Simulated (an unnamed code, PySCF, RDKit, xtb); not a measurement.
**AlH3S3: which of the isomers drawn lies lowest?**

Which of a sample of isomers of AlH3S3 is the most stable in the gas at 298.15 K, and what are its properties? The sample is small against all isomers, and the most stable one of this formula need not be in it. One structure proposed beforehand is put among the starts (marked given), to see whether the search confirms or beats it.

The funnel: GFN2-xTB relaxations, single points with a density functional, relaxations at PBE0-D4/def2-SVP, harmonic vibrations, and a last energy at a higher level. All values are calculated.

2 further runs of the same task are left out: 2 set aside as unsound or not needed.

**1. Possible bonding patterns**

Isomers were drawn by moving bonds and hydrogen atoms under normal valences; this is a sample, not all of them. O–O, O–halogen and N–halogen bonds and N–N–N chains are not drawn. That gives 3 candidates.

```
label              SMILES     spin
 c325         [AlH2][S]SS  singlet
 c347  [SH][Al]([SH])[SH]  singlet
 c432       [SH][AlH][S]S  singlet
```

Candidates are built by distance geometry, with a force field where one applies, in up to four conformers (letters a to d).

**2. Cheap relaxation of all starts**

All 7 starts are relaxed the same way. One of them, c347a (given structure), in full:

Input file start.xyz:

```xyz
7
c347a
Al    -0.036800    -0.197000     0.071400
S     -2.198500     0.168600     0.348700
S      1.384100     0.294600     1.731100
S      0.806300    -1.067800    -1.872900
H     -2.115900     1.507800    -0.200200
H      1.275600    -0.974000     2.304400
H      0.946500     0.199800    -2.428100
```

Command:

```sh
$ xtb start.xyz --gfn 2 --opt
```

The log of the run, cut to the lines that bear on the results:

```text
* xtb version 6.7.1
[...]
          :  # basis functions                  43          :
[...]
          :  # electrons                        24          :
[...]
          :  Hamiltonian                  GFN2-xTB          :
[...]
          :  net charge                          0          :
          :  unpaired electrons                  0          :
[...]
   *** convergence criteria satisfied after 14 iterations ***
[...]
   *** GEOMETRY OPTIMIZATION CONVERGED AFTER 42 ITERATIONS ***
[...]
   *** convergence criteria satisfied after 3 iterations ***
[...]
         ::                     SUMMARY                     ::
         :::::::::::::::::::::::::::::::::::::::::::::::::::::
         :: total energy             -12.433857532526 Eh    ::
         :: gradient norm              0.000921596210 Eh/a0 ::
         :: HOMO-LUMO gap              3.620121275094 eV    ::
         ::.................................................::
         :: SCC energy               -12.494405818690 Eh    ::
         :: -> isotropic ES            0.043084994419 Eh    ::
         :: -> anisotropic ES          0.001032402275 Eh    ::
         :: -> anisotropic XC          0.002172504365 Eh    ::
         :: -> dispersion             -0.005342808690 Eh    ::
         :: repulsion energy           0.060548286164 Eh    ::
         :: add. restraining           0.000000000000 Eh    ::
         :: total charge               0.000000000000 e     ::
         :::::::::::::::::::::::::::::::::::::::::::::::::::::
[...]
        12        2.0000           -0.4095164             -11.1435 (HOMO)
        13                         -0.2764794              -7.5234 (LUMO)
[...]
     #   Z          covCN         q      C6AA      α(0)
     1  13          2.519     0.396    94.653    19.972
     2  16          1.762    -0.318   154.858    20.946
     3  16          1.762    -0.347   156.204    21.037
     4  16          1.763    -0.300   154.049    20.891
     5   1          0.923     0.189     1.154     1.680
     6   1          0.923     0.184     1.185     1.702
     7   1          0.923     0.196     1.119     1.654
[...]
     #   Z sym  total        # sym  WBO       # sym  WBO       # sym  WBO
 ---------------------------------------------------------------------------
     1  13      3.712 --     4      1.212     2      1.170     3      1.124
     2  16      2.220 --     1      1.170     5      0.890
     3  16      2.184 --     1      1.124     6      0.898
     4  16      2.253 --     1      1.212     7      0.887
     5   1      0.964 --     2      0.890
     6   1      0.966 --     3      0.898
     7   1      0.962 --     4      0.887
 ---------------------------------------------------------------------------
[...]
molecular dipole:
                 x           y           z       tot (Debye)
 q only:        0.151       0.053       0.750
   full:        0.174       0.079       0.938       2.432
molecular quadrupole (traceless):
[...]
          | TOTAL ENERGY              -12.433857532526 Eh   |
          | GRADIENT NORM               0.000921596210 Eh/α |
          | HOMO-LUMO GAP               3.620121275094 eV   |
           -------------------------------------------------
[...]
```

**3. The minima found**

7 of the 7 relaxations converged; 2 ended on a minimum already found. 5 distinct structures remain:

```
label  start          SMILES after     spin  energy (kcal/mol)           note
c347a  given    [SH][Al]([SH])[SH]  singlet                0.0               
c432b  drawn  [SH][AlH]1[S][SH]1 ‡  singlet               12.8  bonds changed
c432a  drawn  [SH][AlH]1[S][SH]1 ‡  singlet               14.5  bonds changed
c325b  drawn  [SH][S]1[AlH2][S]1 ‡  singlet               21.9  bonds changed
c325a  drawn  [SH][S]1[AlH2][S]1 ‡  singlet               22.2  bonds changed
```

‡ marks the bonded skeleton alone, with all bonds drawn single: no Lewis structure was assigned that passes a check against the bond lengths.

**4. Screening with a density functional**

A choice of the minima (the low ones first, few conformers of a pattern, up to a cap) and the lowest that fell apart get a single point at r2SCAN-D4/def2-SVP on the tight-binding geometry, and one at HF/STO-3G for comparison. The lowest singlets are also tried as triplets at the same geometry (label ending in t). The first, c347a:

Input file input.yaml:

```yaml
crystal:
  periodic: [false, false, false]
  atoms:
    - {symbol: Al, position_ang: [-0.086984, -0.040478, -0.364916]}
    - {symbol: S, position_ang: [-2.216757, 0.290710, 0.044872]}
    - {symbol: S, position_ang: [1.448574, 0.100938, 1.206853]}
    - {symbol: S, position_ang: [0.550588, -0.521950, -2.402974]}
    - {symbol: H, position_ang: [-2.032142, 0.776613, 1.270518]}
    - {symbol: H, position_ang: [0.588927, 0.040289, 2.217654]}
    - {symbol: H, position_ang: [1.809094, -0.714120, -2.017608]}
basis:
  gaussian:
    orbitals: def2-SVP
total_charge: 0
hamiltonian:
  xc: r2scan
  dispersion: d4
scf:
  lower_state_search: "off"
output:
  orbitals: {seedname: orbitals}
```

Command:

```sh
$ dft run input.yaml --threads 2 --pin off --max-ram 5220MiB --events-out events.jsonl --progress --plain --runs-dir runs
```

The log of the run, cut to the lines that bear on the results:

```text
Warning: RAYON_NUM_THREADS=2 ignored (pool sized by the plan → 2); use --threads N
Functional definition: r2SCAN
  name "r2SCAN"
[...]
982 factors; their error is unknown
[...]
mean field -39140.69600013 eV, -1438.3940474882 hartree, gradient 3.4e-6 eV, S^2 0.000000; 0 other end points of the search recorded, 0 dependent functions left out
reference -39140.69600945 eV, -1438.3940478308 hartree; 32, 32 occupied and 55, 55 virtual orbitals, 982 factors
Total energy: -39140.74585218 eV, -1438.3958795172 hartree
Checks for a lower state left out: stability, starts, cluster_reference, orbital_swaps, neighbouring_geometries, increment
```

Wall time 1.7 s (2 threads of Arm Neoverse V2, shared host).

Relative energies in kcal/mol, each column from its lowest structure that stays in one piece:

```
 label                SMILES     spin  GFN2-xTB  HF/STO-3G  r2SCAN-D4/def2-SVP
 c347a    [SH][Al]([SH])[SH]  singlet       0.0        0.0                 0.0
 c432b  [SH][AlH]1[S][SH]1 ‡  singlet      12.8       30.3                38.4
 c432a  [SH][AlH]1[S][SH]1 ‡  singlet      14.5       33.0                41.8
 c325a  [SH][S]1[AlH2][S]1 ‡  singlet      22.2       57.5                72.5
 c325b  [SH][S]1[AlH2][S]1 ‡  singlet      21.9       56.6                72.6
c347at    [SH][Al]([SH])[SH]  triplet         –          –               117.8
c432bt  [SH][AlH]1[S][SH]1 ‡  triplet         –          –               120.0
```

‡ marks the bonded skeleton alone, with all bonds drawn single: no Lewis structure was assigned that passes a check against the bond lengths.

**5. Third filter: density-functional geometries**

3 candidates are relaxed at PBE0-D4/def2-SVP (chosen among the lowest in one piece). The first, c347a:

Changes to input.yaml since step 4:

```diff
@@ -1 +1,4 @@
+basis:
+  gaussian:
+    orbitals: def2-SVP
 crystal:
@@ -10,8 +13,4 @@
     - {symbol: H, position_ang: [1.809094, -0.714120, -2.017608]}
-basis:
-  gaussian:
-    orbitals: def2-SVP
-total_charge: 0
 hamiltonian:
-  xc: r2scan
+  xc: {name: PBE0}
   dispersion: d4
@@ -19,3 +18,3 @@
   lower_state_search: "off"
-output:
-  orbitals: {seedname: orbitals}
+relax:
+  f_tol: 0.003
```

Command:

```sh
$ dft run input.yaml --threads 2 --pin off --max-ram 5220MiB --events-out events.jsonl --progress --plain --runs-dir runs
```

The log of the run, cut to the lines that bear on the results:

```text
Warning: RAYON_NUM_THREADS=2 ignored (pool sized by the plan → 2); use --threads N
[...]
Functional definition: PBE0
  name "PBE0"
[...]
855 factors; integrals over basis functions are off by at most 3.3e-4 eV
[...]
mean field -39128.98635681 eV, -1437.9637260333 hartree, gradient 8.7e-6 eV, S^2 0.000000; 0 other end points of the search recorded, 0 dependent functions left out
[...]
reference -39128.98638158 eV, -1437.9637269435 hartree; 32, 32 occupied and 55, 55 virtual orbitals, 855 factors
relax step   1: F+E_penalty+E_count = -39129.17004404 eV  Δ(F+E_penalty+E_count) = +0.000e0 eV  max|allowed force component| = 6.779e-1 eV/Å  Δτ_max = 0.0000 Å  (13 SCF iters, accepted)
[...]
relax step   3: F+E_penalty+E_count = -39129.19711468 eV  Δ(F+E_penalty+E_count) = -5.449e-3 eV  max|allowed force component| = 1.601e-1 eV/Å  Δτ_max = 0.0817 Å  (17 SCF iters, accepted)
[...]
relax step  11: F+E_penalty+E_count = -39129.19935567 eV  Δ(F+E_penalty+E_count) = -6.530e-7 eV  max|allowed force component| = 1.256e-3 eV/Å  Δτ_max = 0.0003 Å  (8 SCF iters, accepted)
Total energy: -39129.19938032 eV, -1437.9715545027 hartree
Atom 0 at    -0.068198    -0.023695    -0.341219 Å, force     0.000568    -0.000289    -0.001256 eV/Å
Atom 1 at    -2.203442     0.238873     0.025562 Å, force    -0.001060     0.000061     0.000039 eV/Å
Atom 2 at     1.461140     0.113121     1.214918 Å, force     0.000573     0.000097     0.000687 eV/Å
Atom 3 at     0.531116    -0.444380    -2.392215 Å, force    -0.000253     0.000127     0.000638 eV/Å
Atom 4 at    -2.030606     0.785939     1.249417 Å, force     0.000156     0.000043     0.000085 eV/Å
Atom 5 at     0.579893     0.047647     2.237600 Å, force    -0.000025    -0.000049    -0.000257 eV/Å
Atom 6 at     1.791398    -0.785503    -2.039664 Å, force     0.000042     0.000011     0.000063 eV/Å
Dipole moment:     0.076972     0.020949     0.379994 e Å
Checks for a lower state left out: stability, starts, cluster_reference, orbital_swaps, neighbouring_geometries, increment
```

Wall time 14 s (2 threads of Arm Neoverse V2, shared host).

Energy change by step (eV): 0.0000, -0.0216, -0.0271, 0.0008, -0.0285, -0.0287, -0.0290, -0.0293, -0.0293, -0.0293, -0.0293.

After the run. Bond lengths: Al1–S2 2.182 Å, Al1–S3 2.186 Å, Al1–S4 2.178 Å, S2–H5 1.352 Å, S3–H6 1.352 Å, S4–H7 1.352 Å. Angles: S2–Al1–S3 123.9°, S2–Al1–S4 116.8°, S3–Al1–S4 119.3°, Al1–S2–H5 94.3°, Al1–S3–H6 94.6°, Al1–S4–H7 93.4°.

**6. After refinement**

```
label     spin  r2SCAN-D4/def2-SVP (kcal/mol)  PBE0-D4/def2-SVP, relaxed (kcal/mol)  time
c347a  singlet                            0.0                                   0.0  14 s
c432a  singlet                           41.8                                  34.9  19 s
c432b  singlet                           38.4                                  35.2  16 s
```

c347a: Bond lengths: Al1–S2 2.182 Å, Al1–S3 2.186 Å, Al1–S4 2.178 Å, S2–H5 1.352 Å, S3–H6 1.352 Å, S4–H7 1.352 Å. Angles: S2–Al1–S3 123.9°, S2–Al1–S4 116.8°, S3–Al1–S4 119.3°, Al1–S2–H5 94.3°, Al1–S3–H6 94.6°, Al1–S4–H7 93.4°.

c432a: Bond lengths: Al1–S2 2.194 Å, Al1–S3 2.233 Å, S3–S4 2.127 Å, S2–H5 1.352 Å, Al1–H6 1.576 Å, S4–H7 1.359 Å. Angles: S2–Al1–S3 113.8°, Al1–S3–S4 69.4°, Al1–S2–H5 93.9°, S2–Al1–H6 123.3°, S3–Al1–H6 121.9°, S3–S4–H7 99.6°.

c432b: Bond lengths: Al1–S2 2.190 Å, Al1–S3 2.238 Å, S3–S4 2.127 Å, S2–H5 1.352 Å, Al1–H6 1.577 Å, S4–H7 1.359 Å. Angles: S2–Al1–S3 118.5°, Al1–S3–S4 69.6°, Al1–S2–H5 93.8°, S2–Al1–H6 120.4°, S3–Al1–H6 120.0°, S3–S4–H7 99.8°.

**7. Harmonic analysis of the finalists**

The lowest few in one piece go on as finalists. Harmonic vibrations at PBE0-D4/def2-SVP test each finalist and give the zero-point energy and the thermal terms. The first, c347a:

Input file input.yaml:

```yaml
crystal:
  periodic: [false, false, false]
  atoms:
    - {symbol: Al, position_ang: [-0.068198, -0.023695, -0.341219]}
    - {symbol: S, position_ang: [-2.203442, 0.238873, 0.025562]}
    - {symbol: S, position_ang: [1.461140, 0.113121, 1.214918]}
    - {symbol: S, position_ang: [0.531116, -0.444380, -2.392215]}
    - {symbol: H, position_ang: [-2.030606, 0.785939, 1.249417]}
    - {symbol: H, position_ang: [0.579893, 0.047647, 2.237600]}
    - {symbol: H, position_ang: [1.791398, -0.785503, -2.039664]}
basis:
  gaussian:
    orbitals: def2-SVP
phonons: {}
hamiltonian:
  xc: {name: PBE0}
  dispersion: d4
scf:
  lower_state_search: off
```

Command:

```sh
$ dft run input.yaml --threads 2 --pin off --max-ram 5220MiB --events-out events.jsonl --progress --plain --runs-dir runs
```

The log of the run, cut to the lines that bear on the results:

```text
Warning: RAYON_NUM_THREADS=2 ignored (pool sized by the plan → 2); use --threads N
[... 2 set-up lines as earlier in the session ...]
[...]
856 factors; integrals over basis functions are off by at most 3.3e-4 eV
[...]
mean field -39129.01466688 eV, -1437.9647664092 hartree, gradient 9.2e-6 eV, S^2 0.000000; 0 other end points of the search recorded, 0 dependent functions left out
[...]
reference -39129.01469156 eV, -1437.9647673160 hartree; 32, 32 occupied and 55, 55 virtual orbitals, 856 factors
[...]
856 factors; integrals over basis functions are off by at most 3.3e-4 eV
[...]
mean field -39129.01459501 eV, -1437.9647637679 hartree, gradient 8.5e-7 eV, S^2 0.000000; 0 other end points of the search recorded, 0 dependent functions left out
[...]
reference -39129.01461968 eV, -1437.9647646746 hartree; 32, 32 occupied and 55, 55 virtual orbitals, 856 factors
[...]
Total energy: -39129.19939157 eV, -1437.9715549162 hartree
Atom 0 at    -0.068198    -0.023695    -0.341219 Å, force     0.000497    -0.000272    -0.001085 eV/Å
Atom 1 at    -2.203442     0.238873     0.025562 Å, force    -0.001108     0.000097     0.000033 eV/Å
Atom 2 at     1.461140     0.113121     1.214918 Å, force     0.000628     0.000124     0.000650 eV/Å
Atom 3 at     0.531116    -0.444380    -2.392215 Å, force    -0.000196     0.000062     0.000534 eV/Å
Atom 4 at    -2.030606     0.785939     1.249417 Å, force     0.000162     0.000038     0.000089 eV/Å
Atom 5 at     0.579893     0.047647     2.237600 Å, force    -0.000048    -0.000085    -0.000280 eV/Å
Atom 6 at     1.791398    -0.785503    -2.039664 Å, force     0.000065     0.000036     0.000060 eV/Å
Dipole moment:     0.076971     0.020950     0.379997 e Å
Vibrations: 113.98 116.25 142.65 176.38 207.71 228.67 353.53 540.49 556.33 601.92 670.12 699.69 2710.64 2714.06 2716.77 cm⁻¹, zero-point energy 0.777950 eV
Checks for a lower state left out: stability, starts, cluster_reference, orbital_swaps, neighbouring_geometries, increment
```

It took 47 s on 2 threads of Arm Neoverse V2, shared host.

**8. Zero-point energy and free-energy terms**

At 298.15 K and 1 atm, ideal gas, rigid rotor and harmonic oscillator:

```
label                SMILES     spin  point group  lowest mode (cm⁻¹)  zero-point (kcal/mol)  G − E (kcal/mol)
c347a    [SH][Al]([SH])[SH]  singlet           C1                 114                   17.9              -3.2
c432a  [SH][AlH]1[S][SH]1 ‡  singlet           C1                  99                   17.9              -2.4
c432b  [SH][AlH]1[S][SH]1 ‡  singlet           C1                  96                   17.9              -2.4
```

Chiral structures get −RT ln 2 for their mirror image.

‡ marks the bonded skeleton alone, with all bonds drawn single: no Lewis structure was assigned that passes a check against the bond lengths.

**9. Energies at the top level**

Each finalist gets a single point at CCSD(T)/def2-SVP + MP2/def2-TZVPP - MP2/def2-SVP.

c347a, CCSD(T)/def2-SVP:

Changes to input.yaml since step 7:

```diff
@@ -13,7 +13,5 @@
     orbitals: def2-SVP
-phonons: {}
-hamiltonian:
-  xc: {name: PBE0}
-  dispersion: d4
-scf:
-  lower_state_search: off
+total_charge: 0
+correlation:
+  method: ccsd_t
+  frozen_orbitals: {Al: 5, H: 0, S: 5}
```

Command:

```sh
$ dft run input.yaml --threads 2 --pin off --max-ram 5220MiB --events-out events.jsonl --progress --plain --runs-dir runs
```

The log of the run, cut to the lines that bear on the results:

```text
Warning: RAYON_NUM_THREADS=2 ignored (pool sized by the plan → 2); use --threads N
Functional definition: HF
  name "HF"
[...]
799 factors; integrals over basis functions are off by at most 9.9e-4 eV
[...]
mean field -39074.22489377 eV, -1435.9512793853 hartree, gradient 2.8e-6 eV, S^2 0.000000; 0 other end points of the search recorded, 0 dependent functions left out
20 core orbitals not correlated: weight in the atoms' cores, before any rotation towards them, 1.000 or more for the frozen orbitals, at most 0.000 for the correlated occupied ones
reference -39074.22489377 eV, -1435.9512793853 hartree; 12, 12 occupied and 55, 55 virtual orbitals, 799 factors
second order -12.21059327 eV of doubles, -0.00000000 eV of singles
cycle   1  -13.24971539 eV  change    -1.0e0 eV  update   8.2e-2
[...]
cycle   8  -13.65197880 eV  change   -2.2e-5 eV  update   2.2e-5
perturbative correction -0.39414101 eV, -0.0144844149 hartree
Total energy: -39088.27101358 eV, -1436.4674647674 hartree
```

Run time: 2 s. Hardware: 2 threads of Arm Neoverse V2, shared host.

**10. c347a at MP2/def2-TZVPP**

Input file input.yaml:

```yaml
crystal:
  periodic: [false, false, false]
  atoms:
    - symbol: Al
      position_ang: [-0.068198, -0.023695, -0.341219]
    - symbol: S
      position_ang: [-2.203442, 0.238873, 0.025562]
    - symbol: S
      position_ang: [1.461140, 0.113121, 1.214918]
    - symbol: S
      position_ang: [0.531116, -0.444380, -2.392215]
    - symbol: H
      position_ang: [-2.030606, 0.785939, 1.249417]
    - symbol: H
      position_ang: [0.579893, 0.047647, 2.237600]
    - symbol: H
      position_ang: [1.791398, -0.785503, -2.039664]
basis:
  gaussian:
    orbitals: def2-TZVPP
correlation:
  method: mp2
  frozen_orbitals: {Al: 5, H: 0, S: 5}
```

Command:

```sh
$ dft run input.yaml --threads 2 --pin off --max-ram 5220MiB --events-out events.jsonl --progress --plain --runs-dir runs
```

The log of the run:

```text
Warning: RAYON_NUM_THREADS=2 ignored (pool sized by the plan → 2); use --threads N
[... 2 set-up lines as earlier in the session ...]
  exchange = exact_x
  correlation = 0
1196 factors; integrals over basis functions are off by at most 1.1e-3 eV
mean field evaluation 1: about -39085.8485 eV, gradient 2.0e1 eV
mean field evaluation 2: about -39086.0520 eV, gradient 2.1e1 eV
mean field evaluation 4: about -39087.8316 eV, gradient 2.7e0 eV
mean field evaluation 8: about -39087.8845 eV, gradient 2.1e-1 eV
mean field evaluation 16: about -39087.8847 eV, gradient 1.5e-6 eV
mean field -39087.88472940 eV, -1436.4532690857 hartree, gradient 1.5e-6 eV, S^2 0.000000; 0 other end points of the search recorded, 0 dependent functions left out
20 core orbitals not correlated: weight in the atoms' cores, before any rotation towards them, 1.000 or more for the frozen orbitals, at most 0.000 for the correlated occupied ones
reference -39087.88472940 eV, -1436.4532690857 hartree; 12, 12 occupied and 178, 178 virtual orbitals, 1196 factors
second order -16.41209804 eV of doubles, -0.00000000 eV of singles
Total energy: -39104.29682745 eV, -1437.0564025644 hartree
```

Wall time 3.6 s (2 threads of Arm Neoverse V2, shared host).

**11. c432a at CCSD(T)/def2-SVP**

Input file input.yaml:

```yaml
basis:
  gaussian:
    orbitals: def2-SVP
crystal:
  periodic: [false, false, false]
  atoms:
    - symbol: Al
      position_ang: [-0.146117, 1.556059, 0.629803]
    - symbol: S
      position_ang: [-1.243663, 0.450386, 2.175132]
    - symbol: S
      position_ang: [1.049866, 0.253285, -0.732814]
    - symbol: S
      position_ang: [-0.796609, 0.789954, -1.643018]
    - symbol: H
      position_ang: [-1.883866, 1.548516, 2.636800]
    - symbol: H
      position_ang: [0.018602, 3.123266, 0.640052]
    - symbol: H
      position_ang: [-1.564469, -0.253766, -1.232424]
correlation:
  method: ccsd_t
  frozen_orbitals: {Al: 5, H: 0, S: 5}
```

Command:

```sh
$ dft run input.yaml --threads 2 --pin off --max-ram 5220MiB --events-out events.jsonl --progress --plain --runs-dir runs
```

The log of the run, cut to the lines that bear on the results:

```text
Warning: RAYON_NUM_THREADS=2 ignored (pool sized by the plan → 2); use --threads N
[... 2 set-up lines as earlier in the session ...]
[...]
796 factors; integrals over basis functions are off by at most 1.1e-3 eV
[...]
mean field -39072.46013770 eV, -1435.8864257958 hartree, gradient 3.7e-6 eV, S^2 0.000000; 0 other end points of the search recorded, 0 dependent functions left out
20 core orbitals not correlated: weight in the atoms' cores, before any rotation towards them, 1.000 or more for the frozen orbitals, at most 0.000 for the correlated occupied ones
reference -39072.46013770 eV, -1435.8864257958 hartree; 12, 12 occupied and 55, 55 virtual orbitals, 796 factors
second order -12.31206115 eV of doubles, -0.00000000 eV of singles
cycle   1  -13.32609455 eV  change    -1.0e0 eV  update   8.7e-2
[...]
cycle   9  -13.78174299 eV  change   -5.2e-7 eV  update   3.0e-5
perturbative correction -0.43108417 eV, -0.0158420510 hartree
Total energy: -39086.67296486 eV, -1436.4087375602 hartree
```

It took 2.2 s on 2 threads of Arm Neoverse V2, shared host.

(Continued in part 2 of 2.)
